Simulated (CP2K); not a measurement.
# C3H7NSi (SMILES C1=N[SiH2]CC1) at PM6

What is the energy change on altering one bond length of C3H7NSi at PM6? 

Program for the calculation: CP2K 2026.2.

5 further runs of the same task are left out: 2 that didn't finish, 3 set aside as unsound or not needed.

### Step 1. Starting point

C3H7NSi: 12 atoms, total charge 0, spin state singlet. SMILES: `C1=N[SiH2]CC1`. The coordinates come from a GFN2-xTB relaxation. This is one conformer, not always the lowest.

Bond lengths: C1–N2 1.259 Å, N2–Si3 1.748 Å, Si3–C4 1.919 Å, C1–C5 1.501 Å, C4–C5 1.535 Å, C1–H6 1.087 Å, Si3–H7 1.459 Å, Si3–H8 1.459 Å, C4–H9 1.088 Å, C4–H10 1.088 Å, C5–H11 1.093 Å, C5–H12 1.093 Å. Some angles: C1–N2–Si3 112.0°, N2–C1–C5 122.0°, N2–Si3–C4 93.7°, Si3–C4–C5 104.0°, C1–C5–C4 108.3°, N2–C1–H6 119.6°, C5–C1–H6 118.4°, N2–Si3–H7 110.1°, N2–Si3–H8 110.1°, C4–Si3–H7 114.0°.

### Step 2. A single-point energy at PM6

The input, molecule.pdb:

```
HETATM    1 C    MOL A   1      -0.632   0.587   1.168  1.00  0.00           C
HETATM    2 N    MOL A   1       0.125  -0.312   1.620  1.00  0.00           N
HETATM    3 Si   MOL A   1       0.984  -1.146   0.347  1.00  0.00          SI
HETATM    4 C    MOL A   1       0.190  -0.095  -1.049  1.00  0.00           C
HETATM    5 C    MOL A   1      -0.745   0.867  -0.302  1.00  0.00           C
HETATM    6 H    MOL A   1      -1.227   1.184   1.855  1.00  0.00           H
HETATM    7 H    MOL A   1       2.421  -0.945   0.498  1.00  0.00           H
HETATM    8 H    MOL A   1       0.600  -2.553   0.322  1.00  0.00           H
HETATM    9 H    MOL A   1      -0.369  -0.701  -1.759  1.00  0.00           H
HETATM   10 H    MOL A   1       0.930   0.458  -1.623  1.00  0.00           H
HETATM   11 H    MOL A   1      -0.487   1.914  -0.478  1.00  0.00           H
HETATM   12 H    MOL A   1      -1.789   0.743  -0.600  1.00  0.00           H
END
```

The input, molecule.inp:

```
&global
  project molecule
  run_type ENERGY
  print_level MEDIUM
&end global

&force_eval
  method Quickstep
  &dft
    &qs
      method PM6
      eps_default 1.0E-10
      &se
        &coulomb
          cutoff [angstrom] 50
          rc_range [angstrom] 0
        &end coulomb
        &exchange
          cutoff [angstrom] 50
          rc_range [angstrom] 0
        &end exchange
      &end se
    &end qs
    &poisson
      periodic NONE
      poisson_solver ANALYTIC
    &end poisson
    &scf
      scf_guess ATOMIC
      eps_scf 1.0E-07
      max_scf 80
      added_mos 4
      &diagonalization
        algorithm STANDARD
      &end diagonalization
      &mixing
        method DIRECT_P_MIXING
        alpha 0.4
      &end mixing
    &end scf
    &print
      &moments
        periodic F
        reference COM
        max_moment 1
      &end moments
      &mo ON
        energies T
        occupation_numbers T
        ndigits 6
        &each
          qs_scf 0
        &end each
        add_last NUMERIC
      &end mo
      &hirshfeld OFF
      &end hirshfeld
    &end print
  &end dft
  &subsys
    &cell
      abc 16.2 16.5 15.6
      periodic NONE
    &end cell
    &topology
      coord_file_name molecule.pdb
      coord_file_format PDB
      conn_file_format OFF
      &center_coordinates
      &end center_coordinates
    &end topology
  &end subsys
&end force_eval
```

On the command line:

```sh
OMP_NUM_THREADS=1 cp2k.psmp -i molecule.inp -o molecule.out
```

What it wrote, cut to the lines that bear on the results:

```text
CP2K| version string:                                       CP2K version 2026.2
[...]
 GLOBAL| Method name                                                        CP2K
[...]
 GLOBAL| Run type                                                         ENERGY
[...]
                             - Atoms:                                         12
[...]
                             - Spherical basis functions:                     32
[...]
 Number of electrons:                                                         28
[...]
     1 P_Mix/Diag. 0.40E+00    0.0     0.75851322       -18.3084470149 -1.83E+01
[...]
    22 DIIS/Diag.  0.57E-07    0.0     0.00000007       -26.2703143077 -1.56E-13
  *** SCF run converged in    22 steps ***
  Core-core repulsion energy [eV]:                           2007.20633666169783
  Core Hamiltonian energy [eV]:                             -1130.03261412149982
  Two-electron integral energy [eV]:                        -3184.05065840117913
  Electronic energy [eV]:                                   -2722.05794332208961
  Total energy [eV]:                                         -714.85160666039167
  Atomic reference energy [eV]:                               715.36050449644517
  Heat of formation [kcal/mol]:                                11.73546381966121
[...]
 SE_DIPOLE| Moment [Debye]          0.76666173      -1.08544187       2.15703582
 SE_DIPOLE| Derivative [a.u.]       0.00000000       0.00000000       0.00000000
 ENERGY| Total FORCE_EVAL ( QS ) energy [hartree]            -26.270314307743512
[...]
```

Wall time 0.5 s (1 thread of Arm Neoverse N1, shared host); peak memory 0.13 GiB.

### Step 3. The distorted shape, same level

The input, molecule.pdb:

```
HETATM    1 C    MOL A   1      -0.706   0.531   1.225  1.00  0.00           C
HETATM    2 N    MOL A   1       0.050  -0.368   1.677  1.00  0.00           N
HETATM    3 Si   MOL A   1       0.910  -1.201   0.404  1.00  0.00          SI
HETATM    4 C    MOL A   1       0.115  -0.150  -0.991  1.00  0.00           C
HETATM    5 C    MOL A   1      -0.819   0.812  -0.245  1.00  0.00           C
HETATM    6 H    MOL A   1      -1.301   1.129   1.912  1.00  0.00           H
HETATM    7 H    MOL A   1       2.347  -1.000   0.555  1.00  0.00           H
HETATM    8 H    MOL A   1       0.526  -2.609   0.380  1.00  0.00           H
HETATM    9 H    MOL A   1      -0.443  -0.756  -1.701  1.00  0.00           H
HETATM   10 H    MOL A   1       0.930   0.458  -1.623  1.00  0.00           H
HETATM   11 H    MOL A   1      -0.561   1.859  -0.421  1.00  0.00           H
HETATM   12 H    MOL A   1      -1.863   0.687  -0.542  1.00  0.00           H
END
```

The input, qs.inp:

```
&GLOBAL
  PROJECT_NAME qs
  RUN_TYPE ENERGY
  PRINT_LEVEL MEDIUM
&END GLOBAL

&FORCE_EVAL
  METHOD QS
  &DFT
    ! Quickstep
    &QS
      METHOD PM6
      EPS_DEFAULT 1.0E-10
      &SE
        &COULOMB
          CUTOFF [angstrom] 50
          RC_RANGE [angstrom] 0
        &END COULOMB
        &EXCHANGE
          CUTOFF [angstrom] 50
          RC_RANGE [angstrom] 0
        &END EXCHANGE
      &END SE
    &END QS
    ! no periodic images
    &POISSON
      PERIODIC NONE
      POISSON_SOLVER ANALYTIC
    &END POISSON
    &SCF
      SCF_GUESS ATOMIC
      EPS_SCF 1.0E-07
      MAX_SCF 80
      ADDED_MOS 4
      &DIAGONALIZATION
        ALGORITHM STANDARD
      &END DIAGONALIZATION
      &MIXING
        METHOD DIRECT_P_MIXING
        ALPHA 0.4
      &END MIXING
    &END SCF
    ! extra output
    &PRINT
      &MOMENTS
        PERIODIC F
        REFERENCE COM
        MAX_MOMENT 1
      &END MOMENTS
      &MO ON
        ENERGIES T
        OCCUPATION_NUMBERS T
        NDIGITS 6
        &EACH
          QS_SCF 0
        &END EACH
        ADD_LAST NUMERIC
      &END MO
      &HIRSHFELD OFF
      &END HIRSHFELD
    &END PRINT
  &END DFT
  &SUBSYS
    &CELL
      ABC 16.2 16.5 15.6
      PERIODIC NONE
    &END CELL
    &TOPOLOGY
      COORD_FILE_NAME molecule.pdb
      COORD_FILE_FORMAT PDB
      CONN_FILE_FORMAT OFF
      &CENTER_COORDINATES
      &END CENTER_COORDINATES
    &END TOPOLOGY
  &END SUBSYS
&END FORCE_EVAL
```

On the command line:

```sh
OMP_NUM_THREADS=1 cp2k.psmp -i qs.inp -o qs.out
```

What it wrote, cut to the lines that bear on the results:

```text
CP2K| version string:                                       CP2K version 2026.2
[...]
 GLOBAL| Method name                                                        CP2K
[...]
 GLOBAL| Run type                                                         ENERGY
[...]
                             - Atoms:                                         12
[...]
                             - Spherical basis functions:                     32
[...]
 Number of electrons:                                                         28
[...]
     1 P_Mix/Diag. 0.40E+00    0.0     0.75909803       -18.3592336358 -1.84E+01
[...]
    21 DIIS/Diag.  0.52E-07    0.0     0.00000009       -26.2668333613  2.13E-14
  *** SCF run converged in    21 steps ***
  Core-core repulsion energy [eV]:                           2001.51794502398639
  Core Hamiltonian energy [eV]:                             -1128.81203984987974
  Two-electron integral energy [eV]:                        -3174.92558092671743
  Electronic energy [eV]:                                   -2716.27483031323845
  Total energy [eV]:                                         -714.75688528925207
  Atomic reference energy [eV]:                               715.36050449644517
  Heat of formation [kcal/mol]:                                13.91979070259260
[...]
 SE_DIPOLE| Moment [Debye]          0.70370470      -1.15753871       2.24419524
 SE_DIPOLE| Derivative [a.u.]       0.00000000       0.00000000       0.00000000
 ENERGY| Total FORCE_EVAL ( QS ) energy [hartree]            -26.266833361252921
[...]
```

Wall time 0.47 s (1 thread of Arm Neoverse N1, shared host); peak memory 0.13 GiB.

### Step 4. Outcome

Level: PM6.

| quantity | value |
| --- | --- |
| first shape: total energy | -26.27031 Eh |
| first shape: dipole moment | 2.53 D |
| first shape: HOMO energy | -9.37 eV |
| first shape: LUMO energy | 0.23 eV |
| first shape: HOMO–LUMO gap | 9.61 eV |
| first shape: heat of formation | 11.7 kcal/mol |
| distorted shape: total energy | -26.26683 Eh |
| distorted shape: dipole moment | 2.62 D |
| distorted shape: HOMO energy | -9.36 eV |
| distorted shape: LUMO energy | 0.25 eV |
| distorted shape: HOMO–LUMO gap | 9.61 eV |
| distorted shape: heat of formation | 13.9 kcal/mol |
| energy change with the C4–H10 bond stretched from 1.088 to 1.197 Å | 0.095 eV |

With the C4–H10 bond stretched from 1.088 to 1.197 Å the energy rises by 0.09 eV (2.2 kcal/mol). The first shape isn't relaxed at this level, so the change isn't measured from a minimum.
